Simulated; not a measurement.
Task: a single point from an input written key by key of C3H5BO2, SMILES OB(O)C1C=C1, with the program, Python API. Give the script and its output. Level of theory: B3LYP, cc-pVDZ basis, multiplicity 1.

```xyz
11

O     1.8908   -1.0186   -0.2585
B     0.9517    0.0815   -0.0549
O     1.4060    1.3140    0.5868
C    -0.5411   -0.0451   -0.5899
C    -1.3485   -0.8336    0.2385
C    -1.4944    0.6106    0.1986
H     1.8025   -1.5773    0.5546
H     1.7399    1.8759   -0.1573
H    -0.7760   -0.1248   -1.6711
H    -1.6478   -1.8026    0.6225
H    -1.9831    1.5199    0.5306
```

`c3h5bo2_deck.py`
```python
'''Run C3H5BO2 from an input written out key by key.'''

import dft as az


def main() -> None:
    deck = {
        'crystal': {
            'periodic': [False, False, False],
            'atoms': [
                {'symbol': 'O', 'position_ang': [1.8908, -1.0186, -0.2585]},
                {'symbol': 'B', 'position_ang': [0.9517, 0.0815, -0.0549]},
                {'symbol': 'O', 'position_ang': [1.406, 1.314, 0.5868]},
                {'symbol': 'C', 'position_ang': [-0.5411, -0.0451, -0.5899]},
                {'symbol': 'C', 'position_ang': [-1.3485, -0.8336, 0.2385]},
                {'symbol': 'C', 'position_ang': [-1.4944, 0.6106, 0.1986]},
                {'symbol': 'H', 'position_ang': [1.8025, -1.5773, 0.5546]},
                {'symbol': 'H', 'position_ang': [1.7399, 1.8759, -0.1573]},
                {'symbol': 'H', 'position_ang': [-0.776, -0.1248, -1.6711]},
                {'symbol': 'H', 'position_ang': [-1.6478, -1.8026, 0.6225]},
                {'symbol': 'H', 'position_ang': [-1.9831, 1.5199, 0.5306]},
            ],
        },
        'basis': {'gaussian': {'orbitals': 'cc-pVDZ'}},
        'hamiltonian': {'xc': 'b3lyp'},
    }
    session = az.Session.from_dict(deck)
    data = session.plan(threads=1).execute().report

    for key in ('converged', 'free_energy_ev', 'reference_energy_ev', 'n_frozen', 'n_occupied', 'n_virtual'):
        print(f'{key:22s} {data[key]}')
    symbols = ['O', 'B', 'O', 'C', 'C', 'C', 'H', 'H', 'H', 'H', 'H']


if __name__ == '__main__':
    main()
```

```console
$ python c3h5bo2_deck.py
converged              True
free_energy_ev         -7960.877979455972
reference_energy_ev    -7960.877979455972
n_frozen               0
n_occupied             [22, 22]
n_virtual              [87, 87]
```

Reading the output:
- Total energies depend on the basis set; only differences at equal settings carry meaning.
- The geometry is a force-field or estimated start, not a minimum of this method, and the basis set is short of its limit.
- b3lyp holds the VWN-RPA fit, as in Gaussian; the form of ORCA and Turbomole is b3lyp5.
- The whole script took 2.9 s on 1 thread of Arm Neoverse V2, on a shared host, peak memory 0.24 GiB.
